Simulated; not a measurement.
# RbRe: the cost of one run

Method: DFT PBE, scalar-relativistic, plane waves, PAW.

1 further run of the same task is left out (it didn't finish).

## (1) The starting structure

The structure is orthorhombic, space group Pnma (No. 62). Conventional cell: a = 8.371 Å, b = 4.488 Å, c = 6.174 Å, α = 90.00°, β = 90.00°, γ = 90.00°. Around Rb (site symmetry m) lie 7 Re at 3.23 to 3.40 Å. Around Re (site symmetry m) lie 2 Re at 2.69 Å.

As a file:

```
CELL_PARAMETERS angstrom
8.37093 0.00000 0.00000
0.00000 4.48786 0.00000
0.00000 0.00000 6.17423
ATOMIC_POSITIONS crystal
Rb 0.18000 0.25000 0.12500
Rb 0.82000 0.75000 0.87500
Rb 0.32000 0.75000 0.62500
Rb 0.68000 0.25000 0.37500
Re 0.03600 0.25000 0.61000
Re 0.96400 0.75000 0.39000
Re 0.46400 0.75000 0.11000
Re 0.53600 0.25000 0.89000
```

(A quick probe on a coarse mesh, which set the mesh and smearing, is not shown.)

## (3) Coarse relaxation

File input.yaml:

```yaml
crystal:
  lattice:
    - [8.3709313325, 0.0, 0.0]
    - [0.0, 4.4878550874, 0.0]
    - [0.0, 0.0, 6.1742283331]
  atoms:
    - { symbol: Rb, position: [0.18, 0.25, 0.125] }
    - { symbol: Rb, position: [0.82, 0.75, 0.875] }
    - { symbol: Rb, position: [0.32, 0.75, 0.625] }
    - { symbol: Rb, position: [0.68, 0.25, 0.375] }
    - { symbol: Re, position: [0.036, 0.25, 0.61] }
    - { symbol: Re, position: [0.964, 0.75, 0.39] }
    - { symbol: Re, position: [0.464, 0.75, 0.11] }
    - { symbol: Re, position: [0.536, 0.25, 0.89] }
basis:
  ecutwfc: 420
kpoints:
  mp_grid: { grid: [2, 4, 4] }
hamiltonian:
  xc: pbe
scf:
  occupations: { method: gaussian, width: 0.1 }
  lower_state_search: "off"
output:
  forces: true
  stress: true
  eigenvalues: true
relax:
  adjacent_minimum: "off"
  f_tol: 0.04
  max_steps: 70
  cell: { stress_tol: 0.4 }
```

Command:

```sh
dft run input.yaml --threads 1 --pin off --max-ram 2560MiB --backend cpu --events-out ev --progress --plain --runs-dir out
```

Q: Estimate wall time and peak memory on 1 thread of Intel Xeon 6975P-C (Granite Rapids), shared host.

About 2.7 min, with a peak of 0.63 GiB.
